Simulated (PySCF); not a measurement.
# S⁺: excitation energy in aug-cc-pV(Q+d)Z

Wanted: the excitation energy of sulfur, up a ladder of methods.

The numbers are computed with PySCF 2.14.0 (unrestricted determinants in a Gaussian basis, no spin-orbit coupling in the energies), except any that are marked as measured or tabulated.

### Step 1. The system

- Element: sulfur (Z = 16)
- Basis: aug-cc-pV(Q+d)Z (7s6p5d3f2g, 89 functions)
- Hamiltonian: no relativity, point nucleus
- State 1: S⁺: [Ne] 3s2 3p2 4s1, high-spin 4P determinant (an excited configuration)
- Needed too, but not shown: S⁺ [Ne] 3s2 3p3 (4S)
- Methods: UHF, LDA, PBE, PBE0, r2SCAN, M06, wB97M-V, PW91, MP2
- Core shells frozen in the correlated runs: valence: [Ne] (for S⁺)

The outer shells:

S+ [Ne] 3s2 3p2 4s1
```
[Ne] core
3s [↑↓]
3p [↑ ][↑ ][  ]
4s [↑ ]
```

One driver process ran all states and methods and kept the integrals in memory. Each run is shown as a PySCF script that sums up its settings (the driver passes frozen orbitals as a list and adds second-order terms of double hybrids); the logs are those of the runs themselves. The driver starts from symmetry-adapted Hartree-Fock orbitals, holds the occupation by maximum overlap and uses a logarithmic radial grid for functionals, so a plain start would take other cycles.

The integrals over 89 functions and the set-up took 0.53 s of CPU time.

### Step 2. S⁺ [Ne] 3s2 3p2 4s1: the ladder of methods

Level: UHF.

input.py reads:

```python
from pyscf import gto, scf, dft, mp, cc
import basis_set_exchange as bse
mol = gto.M(atom="S 0 0 0", charge=1, spin=3, symmetry="D2h",
            basis=gto.basis.parse(bse.get_basis("aug-cc-pV(Q+d)Z", elements=["S"], fmt="nwchem")))
mf = scf.UHF(mol)
mf.irrep_nelec = {'Ag': (4, 3), 'B1u': (2, 1), 'B2u': (2, 1), 'B3u': (1, 1)}
mf.kernel()
```

What it wrote:

```text
damping factor = 0
level_shift factor = 0
DIIS = <class 'pyscf.scf.diis.CDIIS'>
diis_start_cycle = 1
diis_space = 10
diis_damp = 0
SCF conv_tol = 1e-09
SCF conv_tol_grad = None
number electrons alpha = 9  beta = 6
cycle= 1 E= -396.67969093125  delta_E= -0.0049  |g|= 0.0291  |ddm|= 0.0624
cycle= 2 E= -396.68053143836  delta_E= -0.000841  |g|= 0.0126  |ddm|= 0.0353
cycle= 3 E= -396.680879416676  delta_E= -0.000348  |g|= 0.00359  |ddm|= 0.0414
cycle= 4 E= -396.681012079299  delta_E= -0.000133  |g|= 0.00255  |ddm|= 0.0299
cycle= 5 E= -396.681154633095  delta_E= -0.000143  |g|= 0.0005  |ddm|= 0.0705
cycle= 6 E= -396.681156809853  delta_E= -2.18e-06  |g|= 0.000134  |ddm|= 0.00784
cycle= 7 E= -396.681156936403  delta_E= -1.27e-07  |g|= 2.46e-05  |ddm|= 0.00218
cycle= 8 E= -396.681156938858  delta_E= -2.46e-09  |g|= 5.51e-06  |ddm|= 0.000297
cycle= 9 E= -396.681156939001  delta_E= -1.43e-10  |g|= 8.62e-07  |ddm|= 6.63e-05
converged SCF energy = -396.681156939001  <S^2> = 3.7613429  2S+1 = 4.0056675
```

CPU time 4.8 s on a shared host, the integrals not counted.

The occupied shells:

| shell | electrons | mean orbital energy (eV) | spread (eV) | rms radius (bohr) |
| --- | --- | --- | --- | --- |
| 1s α | 1 | -2523.3 | 0 | 0.113 |
| 1s β | 1 | -2522.6 | 0 | 0.113 |
| 2s α | 1 | -264.21 | 0 | 0.517 |
| 2s β | 1 | -263.42 | 0 | 0.517 |
| 2p α | 3 | -201.10 | 0.557 | 0.491 |
| 2p β | 3 | -199.87 | 0.736 | 0.491 |
| 3s α | 1 | -42.061 | 0 | 1.71 |
| 3s β | 1 | -35.123 | 0 | 1.71 |
| 3p α | 2 | -28.170 | 0 | 1.93 |
| 4s α | 1 | -9.355 | 0 | 4.72 |

⟨S²⟩ = 3.761, ⟨L²⟩ = 2.16.

Spin-orbit constants on these orbitals (cm⁻¹; bare nucleus, screened nucleus, mean field): 3p 599.6, 524.7, 484.3. To first order in LS coupling the lowest level has J = 1/2 and lies 0.0500 eV below the centre of the term.

Level: LDA.

input.py, as changed from the run before:

```diff
@@ -4,3 +4,3 @@
             basis=gto.basis.parse(bse.get_basis("aug-cc-pV(Q+d)Z", elements=["S"], fmt="nwchem")))
-mf = scf.UHF(mol)
+mf = dft.UKS(mol, xc="LDA,VWN")
 mf.irrep_nelec = {'Ag': (4, 3), 'B1u': (2, 1), 'B2u': (2, 1), 'B3u': (1, 1)}
```

What it wrote:

```text
damping factor = 0
level_shift factor = 0
DIIS = <class 'pyscf.scf.diis.CDIIS'>
diis_start_cycle = 1
diis_space = 10
diis_damp = 0
SCF conv_tol = 1e-09
SCF conv_tol_grad = None
number electrons alpha = 9  beta = 6
XC functionals = LDA,VWN
    P. A. M. Dirac.,  Math. Proc. Cambridge Philos. Soc. 26, 376 (1930)
    F. Bloch.,  Z. Phys. 57, 545 (1929)
    S. H. Vosko, L. Wilk, and M. Nusair.,  Can. J. Phys. 58, 1200 (1980)
cycle= 1 E= -395.854552538328  delta_E= -0.0105  |g|= 0.0538  |ddm|= 2.05
cycle= 2 E= -395.856070869548  delta_E= -0.00152  |g|= 0.0228  |ddm|= 0.612
cycle= 3 E= -395.856417166654  delta_E= -0.000346  |g|= 0.00569  |ddm|= 0.135
cycle= 4 E= -395.856522725804  delta_E= -0.000106  |g|= 0.0061  |ddm|= 0.154
cycle= 5 E= -395.856555483191  delta_E= -3.28e-05  |g|= 0.000888  |ddm|= 0.0352
cycle= 6 E= -395.856555414708  delta_E= 6.85e-08  |g|= 0.00136  |ddm|= 0.0158
cycle= 7 E= -395.856556996318  delta_E= -1.58e-06  |g|= 4.91e-06  |ddm|= 0.00676
cycle= 8 E= -395.856556996343  delta_E= -2.52e-11  |g|= 1.69e-06  |ddm|= 4.75e-05
converged SCF energy = -395.856556996343  <S^2> = 3.7506732  2S+1 = 4.0003366
```

It used 1.5 s of CPU time after the integrals (shared host).

⟨L²⟩ = 4.57 against 2 for a pure P term, so this real determinant mixes terms. The s, p, d and f populations moved away from the nominal configuration during the SCF.

Level: PBE.

input.py, as changed from the run before:

```diff
@@ -4,3 +4,3 @@
             basis=gto.basis.parse(bse.get_basis("aug-cc-pV(Q+d)Z", elements=["S"], fmt="nwchem")))
-mf = dft.UKS(mol, xc="LDA,VWN")
+mf = dft.UKS(mol, xc="PBE")
 mf.irrep_nelec = {'Ag': (4, 3), 'B1u': (2, 1), 'B2u': (2, 1), 'B3u': (1, 1)}
```

What it wrote:

```text
damping factor = 0
level_shift factor = 0
DIIS = <class 'pyscf.scf.diis.CDIIS'>
diis_start_cycle = 1
diis_space = 10
diis_damp = 0
SCF conv_tol = 1e-09
SCF conv_tol_grad = None
number electrons alpha = 9  beta = 6
XC functionals = PBE
    J. P. Perdew, K. Burke, and M. Ernzerhof.,  Phys. Rev. Lett. 77, 3865 (1996)
    J. P. Perdew, K. Burke, and M. Ernzerhof.,  Phys. Rev. Lett. 78, 1396 (1997)
    J. P. Perdew, K. Burke, and M. Ernzerhof.,  Phys. Rev. Lett. 77, 3865 (1996)
    J. P. Perdew, K. Burke, and M. Ernzerhof.,  Phys. Rev. Lett. 78, 1396 (1997)
cycle= 1 E= -397.070554322022  delta_E= -0.00701  |g|= 0.0591  |ddm|= 1.24
cycle= 2 E= -397.071363917121  delta_E= -0.00081  |g|= 0.0287  |ddm|= 0.408
cycle= 3 E= -397.072280411482  delta_E= -0.000916  |g|= 0.0199  |ddm|= 0.417
cycle= 4 E= -397.072491955182  delta_E= -0.000212  |g|= 0.00784  |ddm|= 0.054
cycle= 5 E= -397.080087462834  delta_E= -0.0076  |g|= 0.0443  |ddm|= 1.22
cycle= 6 E= -397.080043431974  delta_E= 4.4e-05  |g|= 0.0446  |ddm|= 0.00274
cycle= 7 E= -397.080058407408  delta_E= -1.5e-05  |g|= 0.0445  |ddm|= 0.00101
cycle= 8 E= -397.080350016571  delta_E= -0.000292  |g|= 0.0417  |ddm|= 0.0264
cycle= 9 E= -397.080329500539  delta_E= 2.05e-05  |g|= 0.0419  |ddm|= 0.00141
cycle= 10 E= -397.08011478267  delta_E= 0.000215  |g|= 0.044  |ddm|= 0.0153
[... 97 lines left out ...]
cycle= 41 E= -397.073786592791  delta_E= 0.000114  |g|= 0.0204  |ddm|= 0.0207
cycle= 42 E= -397.073605904756  delta_E= 0.000181  |g|= 0.0233  |ddm|= 0.0152
cycle= 43 E= -397.073673022076  delta_E= -6.71e-05  |g|= 0.0209  |ddm|= 0.0113
cycle= 44 E= -397.073604541136  delta_E= 6.85e-05  |g|= 0.0219  |ddm|= 0.00647
cycle= 45 E= -397.073554976683  delta_E= 4.96e-05  |g|= 0.0219  |ddm|= 0.00378
cycle= 46 E= -397.073470776068  delta_E= 8.42e-05  |g|= 0.0225  |ddm|= 0.00642
cycle= 47 E= -397.073596696385  delta_E= -0.000126  |g|= 0.0197  |ddm|= 0.0144
cycle= 48 E= -397.073571348072  delta_E= 2.53e-05  |g|= 0.0206  |ddm|= 0.00545
cycle= 49 E= -397.073497739519  delta_E= 7.36e-05  |g|= 0.0217  |ddm|= 0.00683
cycle= 50 E= -397.074050963163  delta_E= -0.000553  |g|= 0.0126  |ddm|= 0.0557
[... the stored log ends here ...]
```

CPU time 39 s on a shared host, the integrals not counted.

This run did not converge, so its energy enters no difference.

Level: PBE0.

input.py, as changed from the run before:

```diff
@@ -4,3 +4,3 @@
             basis=gto.basis.parse(bse.get_basis("aug-cc-pV(Q+d)Z", elements=["S"], fmt="nwchem")))
-mf = dft.UKS(mol, xc="PBE")
+mf = dft.UKS(mol, xc="PBE0")
 mf.irrep_nelec = {'Ag': (4, 3), 'B1u': (2, 1), 'B2u': (2, 1), 'B3u': (1, 1)}
```

What it wrote:

```text
damping factor = 0
level_shift factor = 0
DIIS = <class 'pyscf.scf.diis.CDIIS'>
diis_start_cycle = 1
diis_space = 10
diis_damp = 0
SCF conv_tol = 1e-09
SCF conv_tol_grad = None
number electrons alpha = 9  beta = 6
XC functionals = PBE0
    C. Adamo and V. Barone.,  J. Chem. Phys. 110, 6158 (1999)
    M. Ernzerhof and G. E. Scuseria.,  J. Chem. Phys. 110, 5029 (1999)
cycle= 1 E= -397.102028976036  delta_E= -0.00587  |g|= 0.0229  |ddm|= 0.52
cycle= 2 E= -397.103055411533  delta_E= -0.00103  |g|= 0.00889  |ddm|= 0.175
cycle= 3 E= -397.104022163247  delta_E= -0.000967  |g|= 0.00784  |ddm|= 0.109
cycle= 4 E= -397.105217255633  delta_E= -0.0012  |g|= 0.00795  |ddm|= 0.133
cycle= 5 E= -397.105291867622  delta_E= -7.46e-05  |g|= 0.00793  |ddm|= 0.0084
cycle= 6 E= -397.094422908498  delta_E= 0.0109  |g|= 0.0568  |ddm|= 1.47
cycle= 7 E= -397.10817552699  delta_E= -0.0138  |g|= 0.0134  |ddm|= 1.57
cycle= 8 E= -397.094846955771  delta_E= 0.0133  |g|= 0.0535  |ddm|= 1.53
cycle= 9 E= -397.094905492809  delta_E= -5.85e-05  |g|= 0.0531  |ddm|= 0.00839
cycle= 10 E= -397.094945763018  delta_E= -4.03e-05  |g|= 0.0528  |ddm|= 0.005
cycle= 11 E= -397.095054538296  delta_E= -0.000109  |g|= 0.0519  |ddm|= 0.0174
cycle= 12 E= -397.095248986479  delta_E= -0.000194  |g|= 0.0503  |ddm|= 0.0281
cycle= 13 E= -397.108475412148  delta_E= -0.0132  |g|= 0.00698  |ddm|= 1.48
cycle= 14 E= -397.108519831207  delta_E= -4.44e-05  |g|= 0.00358  |ddm|= 0.0509
cycle= 15 E= -397.108539849573  delta_E= -2e-05  |g|= 0.000716  |ddm|= 0.0483
cycle= 16 E= -397.10854054707  delta_E= -6.97e-07  |g|= 0.000138  |ddm|= 0.00803
cycle= 17 E= -397.10854079325  delta_E= -2.46e-07  |g|= 3.25e-05  |ddm|= 0.00501
cycle= 18 E= -397.10854079714  delta_E= -3.89e-09  |g|= 2.3e-05  |ddm|= 0.000655
cycle= 19 E= -397.108540797618  delta_E= -4.79e-10  |g|= 9.23e-06  |ddm|= 0.000145
converged SCF energy = -397.108540797618  <S^2> = 3.7525457  2S+1 = 4.0012726
```

CPU time 5.9 s on a shared host, the integrals not counted.

⟨L²⟩ = 4.56 against 2 for a pure P term, so this real determinant mixes terms. The s, p, d and f populations moved away from the nominal configuration during the SCF.

Level: r2SCAN.

input.py, as changed from the run before:

```diff
@@ -4,3 +4,3 @@
             basis=gto.basis.parse(bse.get_basis("aug-cc-pV(Q+d)Z", elements=["S"], fmt="nwchem")))
-mf = dft.UKS(mol, xc="PBE0")
+mf = dft.UKS(mol, xc="R2SCAN")
 mf.irrep_nelec = {'Ag': (4, 3), 'B1u': (2, 1), 'B2u': (2, 1), 'B3u': (1, 1)}
```

What it wrote:

```text
damping factor = 0
level_shift factor = 0
DIIS = <class 'pyscf.scf.diis.CDIIS'>
diis_start_cycle = 1
diis_space = 10
diis_damp = 0
SCF conv_tol = 1e-09
SCF conv_tol_grad = None
number electrons alpha = 9  beta = 6
XC functionals = R2SCAN
    J. W. Furness, A. D. Kaplan, J. Ning, J. P. Perdew, and J. Sun.,  J. Phys. Chem. Lett. 11, 8208-8215 (2020)
    J. W. Furness, A. D. Kaplan, J. Ning, J. P. Perdew, and J. Sun.,  J. Phys. Chem. Lett. 11, 9248-9248 (2020)
    J. W. Furness, A. D. Kaplan, J. Ning, J. P. Perdew, and J. Sun.,  J. Phys. Chem. Lett. 11, 8208-8215 (2020)
    J. W. Furness, A. D. Kaplan, J. Ning, J. P. Perdew, and J. Sun.,  J. Phys. Chem. Lett. 11, 9248-9248 (2020)
cycle= 1 E= -397.204103161727  delta_E= -0.00999  |g|= 0.0311  |ddm|= 0.524
cycle= 2 E= -397.209335734619  delta_E= -0.00523  |g|= 0.0226  |ddm|= 0.446
cycle= 3 E= -397.211555387373  delta_E= -0.00222  |g|= 0.0166  |ddm|= 0.251
cycle= 4 E= -397.19383007796  delta_E= 0.0177  |g|= 0.0589  |ddm|= 1.42
cycle= 5 E= -397.212516742919  delta_E= -0.0187  |g|= 0.0101  |ddm|= 1.42
cycle= 6 E= -397.193904364512  delta_E= 0.0186  |g|= 0.0573  |ddm|= 1.43
cycle= 7 E= -397.193865486914  delta_E= 3.89e-05  |g|= 0.0573  |ddm|= 0.0293
cycle= 8 E= -397.193860154938  delta_E= 5.33e-06  |g|= 0.0574  |ddm|= 0.00095
cycle= 9 E= -397.194217890924  delta_E= -0.000358  |g|= 0.0544  |ddm|= 0.0715
cycle= 10 E= -397.19445708033  delta_E= -0.000239  |g|= 0.0522  |ddm|= 0.0258
[... 93 lines left out ...]
cycle= 37 E= -397.199322873046  delta_E= 0.000101  |g|= 0.0122  |ddm|= 0.0169
cycle= 38 E= -397.199239948172  delta_E= 8.29e-05  |g|= 0.0116  |ddm|= 0.0125
cycle= 39 E= -397.199127220624  delta_E= 0.000113  |g|= 0.0121  |ddm|= 0.0159
cycle= 40 E= -397.199070285092  delta_E= 5.69e-05  |g|= 0.0109  |ddm|= 0.0111
cycle= 41 E= -397.199025335613  delta_E= 4.49e-05  |g|= 0.0101  |ddm|= 0.00872
cycle= 42 E= -397.198975290332  delta_E= 5e-05  |g|= 0.00969  |ddm|= 0.0086
cycle= 43 E= -397.198920072614  delta_E= 5.52e-05  |g|= 0.00975  |ddm|= 0.00987
cycle= 44 E= -397.198880318061  delta_E= 3.98e-05  |g|= 0.0092  |ddm|= 0.00753
cycle= 45 E= -397.198840175924  delta_E= 4.01e-05  |g|= 0.00895  |ddm|= 0.00693
cycle= 46 E= -397.19881115316  delta_E= 2.9e-05  |g|= 0.0084  |ddm|= 0.00614
[... the stored log ends here ...]
```

It used 1.8 min of CPU time after the integrals (shared host).

This run did not converge, so its energy enters no difference.

Level: M06.

input.py, as changed from the run before:

```diff
@@ -4,3 +4,3 @@
             basis=gto.basis.parse(bse.get_basis("aug-cc-pV(Q+d)Z", elements=["S"], fmt="nwchem")))
-mf = dft.UKS(mol, xc="R2SCAN")
+mf = dft.UKS(mol, xc="M06")
 mf.irrep_nelec = {'Ag': (4, 3), 'B1u': (2, 1), 'B2u': (2, 1), 'B3u': (1, 1)}
```

What it wrote:

```text
damping factor = 0
level_shift factor = 0
DIIS = <class 'pyscf.scf.diis.CDIIS'>
diis_start_cycle = 1
diis_space = 10
diis_damp = 0
SCF conv_tol = 1e-09
SCF conv_tol_grad = None
number electrons alpha = 9  beta = 6
XC functionals = M06
    Y. Zhao and D. G. Truhlar.,  Theor. Chem. Acc. 120, 215 (2008)
    Y. Zhao and D. G. Truhlar.,  Theor. Chem. Acc. 120, 215 (2008)
cycle= 1 E= -397.22331546402  delta_E= -0.0084  |g|= 0.0259  |ddm|= 1.51
cycle= 2 E= -397.223456337079  delta_E= -0.000141  |g|= 0.00456  |ddm|= 0.181
cycle= 3 E= -397.223477834169  delta_E= -2.15e-05  |g|= 0.00165  |ddm|= 0.0294
cycle= 4 E= -397.223509656324  delta_E= -3.18e-05  |g|= 0.00168  |ddm|= 0.0237
cycle= 5 E= -397.223484224447  delta_E= 2.54e-05  |g|= 0.0015  |ddm|= 0.0175
cycle= 6 E= -397.223381544242  delta_E= 0.000103  |g|= 0.00267  |ddm|= 0.11
cycle= 7 E= -397.223382954568  delta_E= -1.41e-06  |g|= 0.0026  |ddm|= 0.00347
cycle= 8 E= -397.223377690599  delta_E= 5.26e-06  |g|= 0.00326  |ddm|= 0.00659
cycle= 9 E= -397.223385116851  delta_E= -7.43e-06  |g|= 0.00037  |ddm|= 0.0304
cycle= 10 E= -397.223384882709  delta_E= 2.34e-07  |g|= 0.000255  |ddm|= 0.01
cycle= 11 E= -397.223384880968  delta_E= 1.74e-09  |g|= 0.000129  |ddm|= 0.00282
cycle= 12 E= -397.223384890285  delta_E= -9.32e-09  |g|= 5.06e-05  |ddm|= 0.00152
cycle= 13 E= -397.223384891337  delta_E= -1.05e-09  |g|= 1.12e-06  |ddm|= 0.000389
cycle= 14 E= -397.223384891335  delta_E= 2.05e-12  |g|= 2.13e-07  |ddm|= 3.52e-05
converged SCF energy = -397.223384891335  <S^2> = 3.7517552  2S+1 = 4.0008775
```

It used 10 s of CPU time after the integrals (shared host).

Level: wB97M-V.

input.py, as changed from the run before:

```diff
@@ -4,3 +4,3 @@
             basis=gto.basis.parse(bse.get_basis("aug-cc-pV(Q+d)Z", elements=["S"], fmt="nwchem")))
-mf = dft.UKS(mol, xc="M06")
+mf = dft.UKS(mol, xc="WB97M_V")
 mf.irrep_nelec = {'Ag': (4, 3), 'B1u': (2, 1), 'B2u': (2, 1), 'B3u': (1, 1)}
```

What it wrote:

```text
damping factor = 0
level_shift factor = 0
DIIS = <class 'pyscf.scf.diis.CDIIS'>
diis_start_cycle = 1
diis_space = 10
diis_damp = 0
SCF conv_tol = 1e-09
SCF conv_tol_grad = None
number electrons alpha = 9  beta = 6
XC functionals = WB97M_V
    N. Mardirossian and M. Head-Gordon.,  J. Chem. Phys. 144, 214110 (2016)
NLC functional = WB97M_V
cycle= 1 E= -397.227389978123  delta_E= -0.00399  |g|= 0.0171  |ddm|= 0.838
cycle= 2 E= -397.227557878956  delta_E= -0.000168  |g|= 0.00444  |ddm|= 0.147
cycle= 3 E= -397.227577500221  delta_E= -1.96e-05  |g|= 0.00146  |ddm|= 0.0315
cycle= 4 E= -397.227582654478  delta_E= -5.15e-06  |g|= 0.000475  |ddm|= 0.0186
cycle= 5 E= -397.227584917481  delta_E= -2.26e-06  |g|= 0.000474  |ddm|= 0.00413
cycle= 6 E= -397.227583842758  delta_E= 1.07e-06  |g|= 0.000467  |ddm|= 0.00154
cycle= 7 E= -397.227554921926  delta_E= 2.89e-05  |g|= 0.000337  |ddm|= 0.0544
cycle= 8 E= -397.227549832001  delta_E= 5.09e-06  |g|= 0.000309  |ddm|= 0.0164
cycle= 9 E= -397.227543454377  delta_E= 6.38e-06  |g|= 0.000102  |ddm|= 0.0388
cycle= 10 E= -397.227542753602  delta_E= 7.01e-07  |g|= 9.11e-05  |ddm|= 0.0161
cycle= 11 E= -397.227542740803  delta_E= 1.28e-08  |g|= 3.59e-05  |ddm|= 0.00289
cycle= 12 E= -397.227542743684  delta_E= -2.88e-09  |g|= 1.87e-05  |ddm|= 0.00152
cycle= 13 E= -397.227542741657  delta_E= 2.03e-09  |g|= 1.35e-06  |ddm|= 0.00108
cycle= 14 E= -397.227542741654  delta_E= 2.39e-12  |g|= 3.44e-07  |ddm|= 6.57e-05
converged SCF energy = -397.227542741654  <S^2> = 3.7518322  2S+1 = 4.000916
```

CPU time 12 s on a shared host, the integrals not counted.

Level: PW91.

input.py, as changed from the run before:

```diff
@@ -4,3 +4,3 @@
             basis=gto.basis.parse(bse.get_basis("aug-cc-pV(Q+d)Z", elements=["S"], fmt="nwchem")))
-mf = dft.UKS(mol, xc="WB97M_V")
+mf = dft.UKS(mol, xc="PW91,PW91")
 mf.irrep_nelec = {'Ag': (4, 3), 'B1u': (2, 1), 'B2u': (2, 1), 'B3u': (1, 1)}
```

What it wrote:

```text
damping factor = 0
level_shift factor = 0
DIIS = <class 'pyscf.scf.diis.CDIIS'>
diis_start_cycle = 1
diis_space = 10
diis_damp = 0
SCF conv_tol = 1e-09
SCF conv_tol_grad = None
number electrons alpha = 9  beta = 6
XC functionals = PW91,PW91
    J. P. Perdew. In P. Ziesche and H. Eschrig, editors, Proceedings of the 75. WE-Heraeus-Seminar and 21st Annual International Symposium on Electronic Structure of Solids, 11. Berlin, 1991. Akademie Verlag.
    J. P. Perdew, J. A. Chevary, S. H. Vosko, K. A. Jackson, M. R. Pederson, D. J. Singh, and C. Fiolhais.,  Phys. Rev. B 46, 6671 (1992)
    J. P. Perdew, J. A. Chevary, S. H. Vosko, K. A. Jackson, M. R. Pederson, D. J. Singh, and C. Fiolhais.,  Phys. Rev. B 48, 4978 (1993)
    J. P. Perdew. In P. Ziesche and H. Eschrig, editors, Proceedings of the 75. WE-Heraeus-Seminar and 21st Annual International Symposium on Electronic Structure of Solids, 11. Berlin, 1991. Akademie Verlag.
    J. P. Perdew, J. A. Chevary, S. H. Vosko, K. A. Jackson, M. R. Pederson, D. J. Singh, and C. Fiolhais.,  Phys. Rev. B 46, 6671 (1992)
    J. P. Perdew, J. A. Chevary, S. H. Vosko, K. A. Jackson, M. R. Pederson, D. J. Singh, and C. Fiolhais.,  Phys. Rev. B 48, 4978 (1993)
cycle= 1 E= -397.22769048571  delta_E= -0.00774  |g|= 0.0543  |ddm|= 1.28
cycle= 2 E= -397.228582378937  delta_E= -0.000892  |g|= 0.0234  |ddm|= 0.332
cycle= 3 E= -397.237342044265  delta_E= -0.00876  |g|= 0.046  |ddm|=  1.2
cycle= 4 E= -397.237663915228  delta_E= -0.000322  |g|= 0.0364  |ddm|= 0.111
cycle= 5 E= -397.235295978766  delta_E= 0.00237  |g|= 0.0315  |ddm|= 0.316
cycle= 6 E= -397.229185831776  delta_E= 0.00611  |g|= 0.0246  |ddm|= 1.21
cycle= 7 E= -397.237850476094  delta_E= -0.00866  |g|= 0.0422  |ddm|= 1.22
cycle= 8 E= -397.237803080724  delta_E= 4.74e-05  |g|= 0.0392  |ddm|= 0.082
cycle= 9 E= -397.237961859771  delta_E= -0.000159  |g|= 0.0345  |ddm|= 0.0512
cycle= 10 E= -397.237887954581  delta_E= 7.39e-05  |g|= 0.0341  |ddm|= 0.0174
[... 82 lines left out ...]
cycle= 24 E= -397.22973895415  delta_E= 1.52e-05  |g|= 0.0161  |ddm|= 0.00794
cycle= 25 E= -397.229740312345  delta_E= -1.36e-06  |g|= 0.0166  |ddm|= 0.00409
cycle= 26 E= -397.229923461234  delta_E= -0.000183  |g|= 0.0144  |ddm|= 0.0177
cycle= 27 E= -397.230066932357  delta_E= -0.000143  |g|= 0.0144  |ddm|= 0.0111
cycle= 28 E= -397.230100230454  delta_E= -3.33e-05  |g|= 0.0163  |ddm|= 0.0187
cycle= 29 E= -397.23008071909  delta_E= 1.95e-05  |g|= 0.0176  |ddm|= 0.00451
cycle= 30 E= -397.230001179997  delta_E= 7.95e-05  |g|= 0.0192  |ddm|= 0.00747
cycle= 31 E= -397.229961041476  delta_E= 4.01e-05  |g|= 0.0192  |ddm|= 0.00325
cycle= 32 E= -397.230120261989  delta_E= -0.000159  |g|= 0.0167  |ddm|= 0.0158
cycle= 33 E= -397.230154625246  delta_E= -3.44e-05  |g|= 0.0175  |ddm|= 0.00766
[... the stored log ends here ...]
```

It used 40 s of CPU time after the integrals (shared host).

This run did not converge, so its energy enters no difference.

Level: MP2 (valence).

input.py, as changed from the run before:

```diff
@@ -4,4 +4,5 @@
             basis=gto.basis.parse(bse.get_basis("aug-cc-pV(Q+d)Z", elements=["S"], fmt="nwchem")))
-mf = dft.UKS(mol, xc="PW91,PW91")
+mf = scf.UHF(mol)
 mf.irrep_nelec = {'Ag': (4, 3), 'B1u': (2, 1), 'B2u': (2, 1), 'B3u': (1, 1)}
 mf.kernel()
+mp.UMP2(mf, frozen=5).kernel()
```

No log was kept for this step.

It used 0.37 s of CPU time after the integrals (shared host).

With 5 electrons correlated, the MP2 correlation energy is -0.08524 hartree (-0.01887 same spin, -0.06636 opposite spin); the SCS form gives -0.08593. Largest pairs of shells: 3s-3p -0.0452, 3s-3s -0.0190, 3s-4s -0.0078, 3p-3p -0.0073, 3p-4s -0.0059.

Radial density 4πr²ρ of S⁺ at UHF:

| r (bohr) | density | spin density |
| --- | --- | --- |
| 0.00150 | 0.0722 | 0.000 |
| 0.00253 | 0.198 | 0.000 |
| 0.00425 | 0.530 | 0.000 |
| 0.00715 | 1.37 | 0.001 |
| 0.0120 | 3.31 | 0.002 |
| 0.0202 | 7.21 | 0.004 |
| 0.0340 | 13.2 | 0.009 |
| 0.0572 | 18.1 | 0.020 |
| 0.0962 | 16.2 | 0.061 |
| 0.162 | 11.9 | 0.182 |
| 0.272 | 16.3 | 0.305 |
| 0.458 | 14.9 | 0.089 |
| 0.770 | 4.30 | 0.208 |
| 1.30 | 2.94 | 1.292 |
| 2.18 | 1.46 | 0.808 |
| 3.67 | 0.373 | 0.347 |
| 6.17 | 0.120 | 0.120 |
| 10.4 | 0.000876 | 0.001 |

### Step 3. Differences of total energies

Excitation energy: S⁺ [Ne] 3s2 3p3 (4S) → S⁺ [Ne] 3s2 3p2 4s1 (4P).

| method | value (eV) | error (eV) |
| --- | --- | --- |
| UHF | 13.390 | -0.249 |
| M06 | 13.660 | +0.021 |
| wB97M-V | 13.363 | -0.276 |
| MP2 (valence) | 13.706 | +0.067 |
| SCS-MP2 (valence) | 13.615 | -0.024 |

Reference: 13.639 eV (measured; NIST levels, between the centres of gravity of the two terms). Errors of the correlated levels include the incompleteness of this basis. LDA, PBE0 left the intended state, by the run's own check, and are left out.

The differences also use runs on S⁺ [Ne] 3s2 3p3 (4S), which are not shown here.

### Step 4. Outcome

| quantity | value |
| --- | --- |
| excitation energy, S⁺ → [Ne] 3s2 3p2 4s1 | UHF 13.390, MP2 (valence) 13.706 eV; reference 13.639 |

Accuracy by level (over 1 difference):

| method | mean absolute miss against the measured value (with the measured fine structure taken into account where it is known) (eV) |
| --- | --- |
| UHF | 0.249 |
| M06 | 0.021 |
| wB97M-V | 0.276 |
| MP2 (valence) | 0.067 |
| SCS-MP2 (valence) | 0.024 |

Against experiment M06 comes closest (off by 0.02 eV), level with SCS-MP2 (valence) and wB97M-V is farthest (0.28 eV). The basis is finite, and no extrapolation was made.
